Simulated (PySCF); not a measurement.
# RuH4 (triplet) under other conditions

How does RuH4 (triplet) answer to another spin, charge, distance or environment?

The runs use PySCF 2.14.0; method and basis as typed in the scripts.

1 further run of the same task is left out (it didn't finish).

## Step 1: The starting structure

RuH4 (triplet): 5 atoms, charge 0, spin multiplicity 3.

Bond lengths: Ru1–H2 1.702 Å, Ru1–H3 1.702 Å, Ru1–H4 1.702 Å, Ru1–H5 1.702 Å. Angles: H2–Ru1–H3 158.3°, H2–Ru1–H4 30.9°, H2–Ru1–H5 158.3°, H3–Ru1–H4 158.3°, H3–Ru1–H5 30.9°, H4–Ru1–H5 158.3°.

## Step 2: The run that the others are compared with

Input file input.py:

```python
from pyscf import gto, scf

mol = gto.M(
    atom='Ru 0 0 0; H 1.3867 0.9336 0.32; H -1.3865 -0.9339 0.3203; H 0.9337 1.3867 -0.3199; H -0.934 -1.3864 -0.3204',
    basis='def2-tzvp',
    ecp={'Ru': 'def2-tzvp'},
    charge=0,
    spin=2,
    verbose=4,
)
mf = scf.UHF(mol)
mf.kernel()
mf.dip_moment()
print('orbital energies (hartree):', [e[max(0, n-3):n+3].round(4) for e, n in zip(mf.mo_energy, mol.nelec)])
```

On the command line:

```console
OMP_NUM_THREADS=1 python input.py
```

The log of this run is left out.

Base result: E(SCF) = -96.337807 Eh, 14 cycles, ⟨S²⟩ = 2.023, μ = 0.00 D.

No search for the lowest state was made; open d or f shells can end in a higher solution. The triplet is typed in the script; nothing here shows that it is the ground state.

## Step 3: Charge +1 (quartet)

Variant 1 changes charge: 0 → 1; spin (2S): 2 → 3.

Changes to input.py since step 2:

```diff
@@ -6,4 +6,4 @@
     ecp={'Ru': 'def2-tzvp'},
-    charge=0,
-    spin=2,
+    charge=1,
+    spin=3,
     verbose=4,
```

On the command line:

```console
OMP_NUM_THREADS=1 python input.py
```

The program printed:

```text
PySCF version 2.14.0

[INPUT] verbose = 4
[INPUT] num. atoms = 5
[INPUT] num. electrons = 19
[INPUT] charge = 1
[INPUT] spin (= nelec alpha-beta = 2S) = 3
[INPUT] symmetry False subgroup None
[INPUT] Mole.unit = angstrom
[INPUT] Symbol           X                Y                Z      unit          X                Y                Z       unit  Magmom
[INPUT]  1 Ru     0.000000000000   0.000000000000   0.000000000000 AA    0.000000000000   0.000000000000   0.000000000000 Bohr   0.0
[INPUT]  2 H      1.386700000000   0.933600000000   0.320000000000 AA    2.620483216934   1.764248309894   0.604712359861 Bohr   0.0
[INPUT]  3 H     -1.386500000000  -0.933900000000   0.320300000000 AA   -2.620105271709  -1.764815227731   0.605279277698 Bohr   0.0
[INPUT]  4 H      0.933700000000   1.386700000000  -0.319900000000 AA    1.764437282506   2.620483216934  -0.604523387248 Bohr   0.0
[INPUT]  5 H     -0.934000000000  -1.386400000000  -0.320400000000 AA   -1.765004200344  -2.619916299097  -0.605468250311 Bohr   0.0

nuclear repulsion = 21.6995088220025
number of shells = 30
number of NR pGTOs = 92
number of NR cGTOs = 64
basis = def2-tzvp
ecp = {'Ru': 'def2-tzvp'}

******** <class 'pyscf.scf.uhf.UHF'> ********
method = UHF
initial guess = minao
damping factor = 0
level_shift factor = 0
DIIS = <class 'pyscf.scf.diis.CDIIS'>
diis_start_cycle = 1
diis_space = 8
diis_damp = 0
SCF conv_tol = 1e-09
SCF conv_tol_grad = None
SCF max_cycles = 50
direct_scf = True
direct_scf_tol = 1e-13
number electrons alpha = 11  beta = 8
Set gradient conv threshold to 3.16228e-05
init E= -87.7291025018695
[... the frontier-level lines of each cycle are left out ...]

cycle= 1 E= -96.0102865965029  delta_E= -8.28  |g|= 0.547  |ddm|= 2.85
cycle= 2 E= -96.0931806097105  delta_E= -0.0829  |g|= 0.339  |ddm|= 0.418
cycle= 3 E= -96.1341889191497  delta_E= -0.041  |g|= 0.0642  |ddm|= 0.281
cycle= 4 E= -96.139073864957  delta_E= -0.00488  |g|= 0.0203  |ddm|= 0.0993
cycle= 5 E= -96.1398490443386  delta_E= -0.000775  |g|= 0.00452  |ddm|= 0.0632
cycle= 6 E= -96.1398895629259  delta_E= -4.05e-05  |g|= 0.00137  |ddm|= 0.0133
cycle= 7 E= -96.1398948121046  delta_E= -5.25e-06  |g|= 0.000447  |ddm|= 0.00484
cycle= 8 E= -96.1398954260323  delta_E= -6.14e-07  |g|= 0.000156  |ddm|= 0.00135
cycle= 9 E= -96.1398954913177  delta_E= -6.53e-08  |g|= 4.26e-05  |ddm|= 0.000516
cycle= 10 E= -96.1398954954823  delta_E= -4.16e-09  |g|= 1.29e-05  |ddm|= 0.000159
cycle= 11 E= -96.1398954959489  delta_E= -4.67e-10  |g|= 2.96e-06  |ddm|= 6.19e-05
Extra cycle  E= -96.1398954959599  delta_E= -1.1e-11  |g|= 1.59e-06  |ddm|= 4.41e-06
converged SCF energy = -96.1398954959599  <S^2> = 3.7662644  2S+1 = 4.008124

WARN: System has nonzero charge 1; the dipole moment is origin-dependent.
Location of origin: [0. 0. 0.]

Dipole moment(X, Y, Z, Debye): -0.00009, -0.00005, -0.00001
orbital energies (hartree): [array([-0.7156, -0.7156, -0.637 , -0.1573, -0.1573, -0.0771]), array([-0.8381, -0.6408, -0.6408, -0.164 , -0.132 , -0.132 ])]
```

Run time: 1.8 s. Hardware: 1 thread of Arm Neoverse N1, shared host; peak memory 0.13 GiB.

Result: E(SCF) = -96.139895 Eh (+5.3854 eV from the base), 11 cycles, ⟨S²⟩ = 3.766.

The dipole of an ion depends on the origin.

## Step 4: Quintet

Variant 2 changes spin (2S): 2 → 4.

Changes to input.py since step 2:

```diff
@@ -7,3 +7,3 @@
     charge=0,
-    spin=2,
+    spin=4,
     verbose=4,
```

On the command line:

```console
OMP_NUM_THREADS=1 python input.py
```

The program printed:

```text
PySCF version 2.14.0

[INPUT] verbose = 4
[INPUT] num. atoms = 5
[INPUT] num. electrons = 20
[INPUT] charge = 0
[INPUT] spin (= nelec alpha-beta = 2S) = 4
[INPUT] symmetry False subgroup None
[INPUT] Mole.unit = angstrom
[INPUT] Symbol           X                Y                Z      unit          X                Y                Z       unit  Magmom
[INPUT]  1 Ru     0.000000000000   0.000000000000   0.000000000000 AA    0.000000000000   0.000000000000   0.000000000000 Bohr   0.0
[INPUT]  2 H      1.386700000000   0.933600000000   0.320000000000 AA    2.620483216934   1.764248309894   0.604712359861 Bohr   0.0
[INPUT]  3 H     -1.386500000000  -0.933900000000   0.320300000000 AA   -2.620105271709  -1.764815227731   0.605279277698 Bohr   0.0
[INPUT]  4 H      0.933700000000   1.386700000000  -0.319900000000 AA    1.764437282506   2.620483216934  -0.604523387248 Bohr   0.0
[INPUT]  5 H     -0.934000000000  -1.386400000000  -0.320400000000 AA   -1.765004200344  -2.619916299097  -0.605468250311 Bohr   0.0

nuclear repulsion = 21.6995088220025
number of shells = 30
number of NR pGTOs = 92
number of NR cGTOs = 64
basis = def2-tzvp
ecp = {'Ru': 'def2-tzvp'}

******** <class 'pyscf.scf.uhf.UHF'> ********
method = UHF
initial guess = minao
damping factor = 0
level_shift factor = 0
DIIS = <class 'pyscf.scf.diis.CDIIS'>
diis_start_cycle = 1
diis_space = 8
diis_damp = 0
SCF conv_tol = 1e-09
SCF conv_tol_grad = None
SCF max_cycles = 50
direct_scf = True
direct_scf_tol = 1e-13
number electrons alpha = 12  beta = 8
Set gradient conv threshold to 3.16228e-05
init E= -87.7291025018695

[... the frontier-level lines of each cycle are left out ...]

cycle= 1 E= -96.1420303681721  delta_E= -8.41  |g|= 0.582  |ddm|= 3.01
cycle= 2 E= -96.2305853587019  delta_E= -0.0886  |g|= 0.431  |ddm|= 0.616
cycle= 3 E= -96.2972808837881  delta_E= -0.0667  |g|= 0.0657  |ddm|= 0.388
cycle= 4 E= -96.3037380841689  delta_E= -0.00646  |g|= 0.0245  |ddm|= 0.167
cycle= 5 E= -96.3050654428502  delta_E= -0.00133  |g|= 0.00656  |ddm|= 0.128
cycle= 6 E= -96.3051845246632  delta_E= -0.000119  |g|= 0.00236  |ddm|= 0.0444
cycle= 7 E= -96.3052010651885  delta_E= -1.65e-05  |g|= 0.00119  |ddm|= 0.0135
cycle= 8 E= -96.3052073702952  delta_E= -6.31e-06  |g|= 0.000667  |ddm|= 0.00687
cycle= 9 E= -96.3052123814652  delta_E= -5.01e-06  |g|= 0.000564  |ddm|= 0.00486
cycle= 10 E= -96.3052159805288  delta_E= -3.6e-06  |g|= 0.000557  |ddm|= 0.00371
[... 5 lines of further cycles left out ...]
cycle= 16 E= -96.3050630697507  delta_E= 1.74e-05  |g|= 0.00206  |ddm|= 0.032
cycle= 17 E= -96.3050636961727  delta_E= -6.26e-07  |g|= 0.000944  |ddm|= 0.0236
cycle= 18 E= -96.3050571355442  delta_E= 6.56e-06  |g|= 0.00129  |ddm|= 0.0532
cycle= 19 E= -96.3050560506884  delta_E= 1.08e-06  |g|= 0.00154  |ddm|= 0.00932
cycle= 20 E= -96.3050588819657  delta_E= -2.83e-06  |g|= 0.000875  |ddm|= 0.00693
cycle= 21 E= -96.3050602204665  delta_E= -1.34e-06  |g|= 0.000116  |ddm|= 0.00771
cycle= 22 E= -96.30506022196  delta_E= -1.49e-09  |g|= 9.17e-05  |ddm|= 0.00179
cycle= 23 E= -96.3050602363054  delta_E= -1.43e-08  |g|= 2.17e-05  |ddm|= 0.000573
cycle= 24 E= -96.3050602373926  delta_E= -1.09e-09  |g|= 4.54e-06  |ddm|= 0.000213
cycle= 25 E= -96.3050602371309  delta_E= 2.62e-10  |g|= 2.44e-06  |ddm|= 0.000445
Extra cycle  E= -96.3050602371409  delta_E= -1e-11  |g|= 1.23e-06  |ddm|= 5.68e-06
converged SCF energy = -96.3050602371409  <S^2> = 6.0137859  2S+1 = 5.0055113
Dipole moment(X, Y, Z, Debye): -0.00042, -0.00009, -0.00000
orbital energies (hartree): [array([-0.4877, -0.4241, -0.1742,  0.0141,  0.0841,  0.0923]), array([-0.6235, -0.4205, -0.4138,  0.0401,  0.0474,  0.0661])]
```

Wall time 2.2 s (1 thread of Arm Neoverse N1, shared host).

Outcome: E(SCF) = -96.305060 Eh (+0.8911 eV from the base), ⟨S²⟩ = 6.014, μ = 0.00 D.

This is not the lowest spin state: the same input with spin=2 ends 0.89 eV lower.

## Step 5: Coordinates × 0.3

Variant 3 changes geometry: coordinates × 1 → coordinates × 0.3.

Changes to input.py since step 2:

```diff
@@ -3,3 +3,3 @@
 mol = gto.M(
-    atom='Ru 0 0 0; H 1.3867 0.9336 0.32; H -1.3865 -0.9339 0.3203; H 0.9337 1.3867 -0.3199; H -0.934 -1.3864 -0.3204',
+    atom='Ru 0 0 0; H 0.416 0.2801 0.096; H -0.4159 -0.2802 0.0961; H 0.2801 0.416 -0.096; H -0.2802 -0.4159 -0.0961',
     basis='def2-tzvp',
```

On the command line:

```console
OMP_NUM_THREADS=1 python input.py
```

The program printed:

```text
PySCF version 2.14.0

[INPUT] verbose = 4
[INPUT] num. atoms = 5
[INPUT] num. electrons = 20
[INPUT] charge = 0
[INPUT] spin (= nelec alpha-beta = 2S) = 2
[INPUT] symmetry False subgroup None
[INPUT] Mole.unit = angstrom
[INPUT] Symbol           X                Y                Z      unit          X                Y                Z       unit  Magmom
[INPUT]  1 Ru     0.000000000000   0.000000000000   0.000000000000 AA    0.000000000000   0.000000000000   0.000000000000 Bohr   0.0
[INPUT]  2 H      0.416000000000   0.280100000000   0.096000000000 AA    0.786126067819   0.529312287491   0.181413707958 Bohr   0.0
[INPUT]  3 H     -0.415900000000  -0.280200000000   0.096100000000 AA   -0.785937095207  -0.529501260103   0.181602680571 Bohr   0.0
[INPUT]  4 H      0.280100000000   0.416000000000  -0.096000000000 AA    0.529312287491   0.786126067819  -0.181413707958 Bohr   0.0
[INPUT]  5 H     -0.280200000000  -0.415900000000  -0.096100000000 AA   -0.529501260103  -0.785937095207  -0.181602680571 Bohr   0.0

nuclear repulsion = 72.3336505428421
number of shells = 30
number of NR pGTOs = 92
number of NR cGTOs = 64
basis = def2-tzvp
ecp = {'Ru': 'def2-tzvp'}

******** <class 'pyscf.scf.uhf.UHF'> ********
method = UHF
initial guess = minao
damping factor = 0
level_shift factor = 0
DIIS = <class 'pyscf.scf.diis.CDIIS'>
diis_start_cycle = 1
diis_space = 8
diis_damp = 0
SCF conv_tol = 1e-09
SCF conv_tol_grad = None
SCF max_cycles = 50
direct_scf = True
direct_scf_tol = 1e-13
number electrons alpha = 11  beta = 9
Set gradient conv threshold to 3.16228e-05
init E= -74.8856086736655
[... the frontier-level lines of each cycle are left out ...]

cycle= 1 E= -79.2619346861257  delta_E= -4.38  |g|= 1.03  |ddm|= 17.8
cycle= 2 E= -79.5132835644854  delta_E= -0.251  |g|= 0.558  |ddm|= 3.06
cycle= 3 E= -79.5940686937739  delta_E= -0.0808  |g|= 0.0477  |ddm|= 0.805
cycle= 4 E= -79.5960404309448  delta_E= -0.00197  |g|= 0.00963  |ddm|= 1.15
cycle= 5 E= -79.5962118448346  delta_E= -0.000171  |g|= 0.00226  |ddm|= 0.621
cycle= 6 E= -79.5962216293864  delta_E= -9.78e-06  |g|= 0.00042  |ddm|= 0.155
cycle= 7 E= -79.5962220190559  delta_E= -3.9e-07  |g|= 7.72e-05  |ddm|= 0.0109
cycle= 8 E= -79.5962220311209  delta_E= -1.21e-08  |g|= 1.76e-05  |ddm|= 0.00585
cycle= 9 E= -79.5962220317937  delta_E= -6.73e-10  |g|= 5.11e-06  |ddm|= 0.000753
Extra cycle  E= -79.5962220318404  delta_E= -4.67e-11  |g|= 2.72e-06  |ddm|= 8.85e-05
converged SCF energy = -79.5962220318404  <S^2> = 2.0028983  2S+1 = 3.0019316
Dipole moment(X, Y, Z, Debye): -0.00001, -0.00001,  0.00000
orbital energies (hartree): [array([-0.4543, -0.3679, -0.2481,  0.0365,  0.0365,  0.1053]), array([-0.8665, -0.452 , -0.4493, -0.0068,  0.0643,  0.0646])]
```

Run time: 1.6 s. Hardware: 1 thread of Arm Neoverse N1, shared host.

The geometry (coordinates × 0.3) was meant as a poor choice, so the numbers below may not describe RuH4 (triplet) as the base run means it. Outcome: E(SCF) = -79.596222 Eh, 9 cycles, ⟨S²⟩ = 2.003, μ = 0.00 D.

## Step 6: Comparison

| run | E(SCF) (hartree) | from base (eV) | cycles | gap, α spin (eV) | SCF dipole (D) |
| --- | --- | --- | --- | --- | --- |
| base | -96.337807 | 0 | 14 | 9.59 | 0.00 |
| charge +1 (quartet) | -96.139895 | +5.3854 | 11 | 13.05 | n/a |
| quintet | -96.305060 | +0.8911 | 25 | 5.12 | 0.00 |
| coordinates × 0.3 (poor choice) | -79.596222 | +455.5617 | 9 | 7.74 | 0.00 |

What this shows: The largest comparable shift of the SCF energy, +455.562 eV, comes with the run “coordinates × 0.3”. At the SCF level, going to the quartet with one electron fewer costs 5.39 eV at fixed geometry, which need not be the lowest ionisation. The quintet solution found lies 0.89 eV above the base triplet at this geometry and level. With coordinates × 0.3 the frontier gap moves by over 1.5 eV, which can mean another electronic state rather than the bond length alone. Rows marked «poor choice» come from settings spoiled on purpose.
